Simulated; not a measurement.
# ScC8: one candidate of a structure search, part 2 of 2

Where does this trial cell of ScC8 go when cell and atoms are let free?

DFT PBE, scalar-relativistic, plane waves, PAW.

**4. Relaxation on the finer mesh**

The end of the coarse run is made exact in the group found at a tolerance of 0.06 Å and reduced to its primitive cell.

Input file input.yaml:

```yaml
crystal:
  lattice:
    - [-3.3061874357, 3.3061874357, 3.3061874357]
    - [3.3061874357, -3.3061874357, 3.3061874357]
    - [3.3061874357, 3.3061874357, -3.3061874357]
  atoms:
    - { symbol: Sc, position: [0.0, 0.0, 0.0] }
    - { symbol: C, position: [0.6124064325, 0.6124064325, 0.6124064325] }
    - { symbol: C, position: [0.0, 0.0, 0.3875935675] }
    - { symbol: C, position: [0.0, 0.3875935675, 0.0] }
    - { symbol: C, position: [0.3875935675, 0.0, 0.0] }
    - { symbol: C, position: [0.0, 0.0, 0.6124064325] }
    - { symbol: C, position: [0.3875935675, 0.3875935675, 0.3875935675] }
    - { symbol: C, position: [0.0, 0.6124064325, 0.0] }
    - { symbol: C, position: [0.6124064325, 0.0, 0.0] }
basis:
  ecutwfc: 420
kpoints:
  mp_grid: { grid: [8, 8, 8] }
hamiltonian:
  xc: pbe
scf:
  occupations: { method: gaussian, width: 0.1 }
output:
  forces: true
  stress: true
  eigenvalues: true
  write_density: true
  write_potential: true
  elf: true
  volumetric_format: npy
relax:
  adjacent_minimum: "off"
  f_tol: 0.01
  max_steps: 80
  cell: { stress_tol: 0.05 }
```

The run is started by

```
dft run input.yaml --threads 1 --pin off --max-ram 2048MiB --backend cpu --events-out ev --progress --plain --runs-dir out
```

Standard output, cut to the lines that bear on the results:

```text
Warning: RAYON_NUM_THREADS=1 ignored (pool sized by the plan → 1); use --threads N
[...]
Pseudopotentials: kind: paw
Pseudopotential: Sc, paw, valence charge 11, recommended cutoff 420 eV (normal), Sc.paw
Pseudopotential: C, paw, valence charge 4, recommended cutoff 420 eV (normal), C.paw
Functional definition: PBE
[...]
Crystal: 9 atoms, lattice volume = 144.558 Å³
Basis set: ecut = 420 eV, 2899 PW (Γ), exchange–correlation on 80×80×80 points (8 copies of the dense FFT grid, shifted against one another)
Bands: 31, of which v1, the nominal top of the filled ones, is band 22 counted from 1 (21 counted from 0)
Symmetry: 48 space group operations
Space group: Im-3m (ITA 229), of the structure as read, at distance tolerance 5.2e-5 Å
k-points: 29 of 512
[...]
SCF iter   1: F=—  HF=-4124.450666 eV  |F-HF|=—  |Δ(HF+E_count)|=         —  Δρ=1.27e-2  dr2=4.77e-1  ethr=1.77e-3  ⟨swp⟩=4.6  Hψ=3830  notcnv=0  defer=23
[...]
--- Relaxed structure (2 steps of the walk, 2 accepted, 1 SCFs on fresh bases) ---
  F+E_penalty+E_count = -4124.33915189 eV   max|allowed force component| = 9.453e-3 eV/Å   (the final SCF, on the basis selected at the relaxed cell)
  cell:  # Å, volume = 144.5457 Å³
    - [-3.306093003078638, 3.306093003078638, 3.306093003078638]
    - [3.306093003078638, -3.306093003078638, 3.306093003078638]
    - [3.306093003078638, 3.306093003078638, -3.306093003078638]
  atoms:
    - { symbol: Sc, position: [-3.1503248602037305e-35, -1.8218402676320127e-21, -9.109201338160344e-22] }
    - { symbol: C, position: [0.6124629825353326, 0.6124629825353326, 0.6124629825353326] }
    - { symbol: C, position: [0.0, 0.0, 0.38753701746466757] }
    - { symbol: C, position: [0.0, 0.38753701746466757, 0.0] }
    - { symbol: C, position: [0.38753701746466757, 0.0, 0.0] }
    - { symbol: C, position: [0.0, 0.0, 0.6124629825353326] }
    - { symbol: C, position: [0.38753701746466757, 0.38753701746466757, 0.38753701746466757] }
    - { symbol: C, position: [0.0, 0.6124629825353326, 0.0] }
    - { symbol: C, position: [0.6124629825353326, 0.0, 0.0] }
```

Run time: 27 s. Hardware: 1 thread of Arm Neoverse V1, shared host; peak memory 0.44 GiB.

Step by step:

```csv
step,E - E(step 1) (eV/cell),largest force component (eV/Å),pressure (GPa),volume (Å³)
1,0.0000,0.0316,0.07,144.56
2,-0.0001,0.0095,0.02,144.55
3,-0.0001,0.0095,0.02,144.55
```

Step 1 is the start. Step 3 repeats the geometry before it on a plane-wave basis chosen anew for that cell, so its energy need not be comparable with the rows above.

Lengths and angles in the start's conventional setting:

|  | before | after | change |
| --- | --- | --- | --- |
| a (Å) | 6.612 | 6.612 | 0.0 % |
| b (Å) | 6.612 | 6.612 | 0.0 % |
| c (Å) | 6.612 | 6.612 | 0.0 % |
| volume (Å³/atom) | 16.06 | 16.06 | 0.0 % |
| shortest distance (Å) | 1.287 | 1.288 | 0.0 % |
| space group (0.01 Å) | Im-3m | Im-3m | same |

Forces and stress were held to the start's 48 operations: a distortion of lower symmetry was not tested.

The maps below are laid out on this run's own conventional cell (a, b, c = 6.612, 6.612, 6.612 Å).

Density in a lattice plane of the grid's cell (edges 6.61 and 6.61 Å, at 0.194 of the third edge), which holds C.

Ten even steps from '0' (0.01 e/Å³) to '9' (1.79 e/Å³):
```
001122100000000000122110
012355310000000001355321
113798631000000013689731
113799963100000136999731
012579974200000247997521
001245653210001235654210
000012332100000123321000
000001111100000111110000
000000000000000000000000
000000000000000000000000
000000000000000000000000
000001111100000111110000
000012332100000123321000
001245653210001235654210
012579974200000247997521
113799963100000136999731
113798631000000013689731
012355310000000001355321
001122100000000000122110
000111000000000000011100
```
Columns run along the first of these edges and rows up along the second, over one cell in 24 and 20 even steps from the bottom left corner. Atoms in the plane (fractional): C at (0.19, 0.81), C at (0.81, 0.19), C at (0.19, 0.19), C at (0.81, 0.81).

ELF in the same plane.

Ten even steps from ' ' (0.00) to '@' (0.88):
```
  ..--**####**==::..          ..::==**####**--..
..==%%@@@@%%%%##++--..      ..--++##%%%%@@@@%%==
--**@@@@**==**####++--..  ..--++####**==**@@@@**
--**@@##::..++%%%%**==..  ..==**%%%%++..::##@@**
::++%%##++**%%@@%%##++::..::++##%%@@%%**++##%%++
..--**##%%@@@@@@%%##**--..--**##%%@@@@@@%%##**--
  ..==++##%%%%%%####**--..--**####%%%%%%##++==..
    ..--==++********++::..::++********++==--..  
        ..::----==--::..  ..::--==----::..      
            ........          ........          
        ..::----==--::..  ..::--==----::..      
    ..--==++********++::..::++********++==--..  
  ..==++##%%%%%%####**--..--**####%%%%%%##++==..
..--**##%%@@@@@@%%##**--..--**##%%@@@@@@%%##**--
::++%%##++**%%@@%%##++::..::++##%%@@%%**++##%%++
--**@@##::..++%%%%**==..  ..==**%%%%++..::##@@**
--**@@@@**==**####++--..  ..--++####**==**@@@@**
..==%%@@@@%%%%##++--..      ..--++##%%%%@@@@%%==
  ..--**####**==::..          ..::==**####**--..
    ..::----::....              ....::----::..  
```
Columns run along the first of these edges and rows up along the second, over one cell in 24 and 20 even steps from the bottom left corner. Atoms in the plane (fractional): C at (0.19, 0.81), C at (0.81, 0.19), C at (0.19, 0.19), C at (0.81, 0.81).

Both are smooth fields of the valence electrons: close to the nuclei they are not physical.

Maxima of ELF outside the ion cores: 0.93 in the shell around C, 0.7 Å from C; 0.90 on the C–C line, 0.6 Å from C.

**5. The same system, input altered**

Input file input.yaml:

```yaml
crystal:
  lattice:
    - [-3.3060930031, 3.3060930031, 3.3060930031]
    - [3.3060930031, -3.3060930031, 3.3060930031]
    - [3.3060930031, 3.3060930031, -3.3060930031]
  atoms:
    - { symbol: Sc, position: [0.0, 0.0, 0.0] }
    - { symbol: C, position: [0.6124629825, 0.6124629825, 0.6124629825] }
    - { symbol: C, position: [0.0, 0.0, 0.3875370175] }
    - { symbol: C, position: [0.0, 0.3875370175, 0.0] }
    - { symbol: C, position: [0.3875370175, 0.0, 0.0] }
    - { symbol: C, position: [0.0, 0.0, 0.6124629825] }
    - { symbol: C, position: [0.3875370175, 0.3875370175, 0.3875370175] }
    - { symbol: C, position: [0.0, 0.6124629825, 0.0] }
    - { symbol: C, position: [0.6124629825, 0.0, 0.0] }
basis:
  ecutwfc: 420
kpoints:
  mp_grid: { grid: [8, 8, 8] }
hamiltonian:
  xc: pbe
  hubbard: { sites: [{ species: C, l: f, u_eff: 30.0 }] }
scf:
  occupations: { method: gaussian, width: 0.1 }
  max_iter: 50
output:
  forces: true
  eigenvalues: true
  stress: true
```

The run is started by

```
dft run input.yaml --threads 1 --pin off --max-ram 2048MiB --backend cpu --events-out ev --progress --plain --runs-dir out
```

Standard output:

```text
Error: inconsistent input (hamiltonian.hubbard.sites[].l, hamiltonian.hubbard.sites[].shell): the file of C doesn't list 4f, and it can't be added: PBE doesn't bind the shell 4f of the free atom, whose level lies at +1.13 eV. Type an atom or ion with it (hamiltonian.pseudopotentials.projection_atoms), take another file or name another shell
```

Wall time 0.1 s (1 thread of Arm Neoverse V1, shared host); peak memory 0.076 GiB.

**6. Diagnosis**

The run ended at the input check. It says: «inconsistent input (hamiltonian.hubbard.sites[].l, hamiltonian.hubbard.sites[].shell): the file of C doesn't list 4f, and it can't be added: PBE doesn't bind the shell 4f of the free atom, whose level lies at +1.13 eV ...»

In the input, hamiltonian.hubbard.sites is [{species: C, l: f, u_eff: 30.0}]. There is no such shell to put a U on.

The cure: delete hamiltonian.hubbard.sites.

**7. What came out**

This closing draws on all 2 parts. Changes of volume or cell count from the first structure of part 1.

| quantity | value |
| --- | --- |
| symmetry at the end (tolerance 0.05 Å) | space group Im-3m (No. 229) |
| conventional cell | a = 6.612 Å, b = 6.612 Å, c = 6.612 Å, α = 90.00°, β = 90.00°, γ = 90.00° |
| volume | 16.06 Å³/atom |
| energy over the elements | +2.12 eV/atom |
| gap on the mesh | none (metal) |

The space group Im-3m (No. 229) is kept, and the volume per atom grows by 47.2 % from the first guess. The formation energy is positive, so the separate elements lie lower. No finished test with a distortion of lower symmetry is shown, so the end may be a saddle point.
